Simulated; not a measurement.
# TlBTe2: one candidate of a structure search, part 2 of 2

Where does this trial cell of TlBTe2 go when cell and atoms are let free?

DFT PBE, scalar-relativistic, plane waves, PAW. Earlier steps stand in the parts before.

## 4. Results

This closing draws on all 2 parts. Changes of volume or cell count from the first structure of part 1.

| quantity | value |
| --- | --- |
| symmetry at the end (tolerance 0.05 Å) | space group P4/mmm (No. 123) |
| conventional cell | a = 4.426 Å, b = 4.426 Å, c = 5.513 Å, α = 90.00°, β = 90.00°, γ = 90.00° |
| volume | 27.00 Å³/atom |
| energy over the elements | +1.03 eV/atom |
| gap on the mesh | none (metal) |

In words: The space group P4/mmm (No. 123) is kept, and the volume per atom shrinks by 1.6 % from the first guess. The formation energy is positive, so the separate elements lie lower. No finished test with a distortion of lower symmetry is shown, so the end may be a saddle point. Spin-orbit coupling is left out for Te, Tl.

Wall times with 4 atoms in the input, where recorded: PBE single point, 4.2 s; PBE cell relaxation, 6.2 min. They ran on one thread of Arm Neoverse V1. This isn't a like-for-like benchmark. The hosts were shared, so the times are rough. The program was a development build.
